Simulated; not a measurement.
# ZnAg: the cost of one run

Method: DFT PBE, scalar-relativistic, plane waves, PAW.

2 further runs of the same task are left out: 1 that didn't finish, 1 set aside as unsound or not needed.

## Step 1: The starting structure

The structure is cubic, space group Pm-3m (No. 221). The conventional cell has a = 3.156 Å, b = 3.156 Å, c = 3.156 Å, α = 90.00°, β = 90.00°, γ = 90.00°. Zn (site symmetry m-3m) is surrounded by 8 Ag at 2.73 Å. Around Ag (site symmetry m-3m) lie 8 Zn at 2.73 Å.

Coordinates:

```
CELL_PARAMETERS angstrom
3.15600 0.00000 0.00000
0.00000 3.15600 0.00000
0.00000 0.00000 3.15600
ATOMIC_POSITIONS crystal
Zn 0.50000 0.50000 0.50000
Ag 0.00000 0.00000 0.00000
```

The structure comes from the Crystallography Open Database.

## Step 2: A distortion of lower symmetry

The change: strain xx, yy, zz, yz, xz, xy = -5.7, +2.0, -2.3, +0.0, +3.2, +0.0 %; atoms moved by 0.25 Å root mean square, at most 0.25 Å.

Contents of input.yaml:

```yaml
crystal:
  lattice:
    - [2.97601332, 0.0, 0.10156008]
    - [0.0, 3.21930936, 0.0]
    - [0.10156008, 0.0, 3.0838854]
  atoms:
    - { symbol: Zn, position: [0.5155290642, 0.5, 0.4223228677] }
    - { symbol: Ag, position: [-0.0155290642, 0.0, 0.0776771323] }
basis:
  ecutwfc: 420
kpoints:
  mp_grid: { grid: [12, 12, 12] }
hamiltonian:
  xc: pbe
scf:
  occupations: { method: gaussian, width: 0.1 }
output:
  forces: true
  stress: true
  eigenvalues: true
```

Command:

```console
> dft run input.yaml --threads 1 --pin off --max-ram 1331MiB --backend cpu --events-out ev --progress --plain --runs-dir out
```

What time and memory should one allow on 1 thread of an x86-64 CPU, shared host?

About 44 s, with a peak of 0.6 GiB.
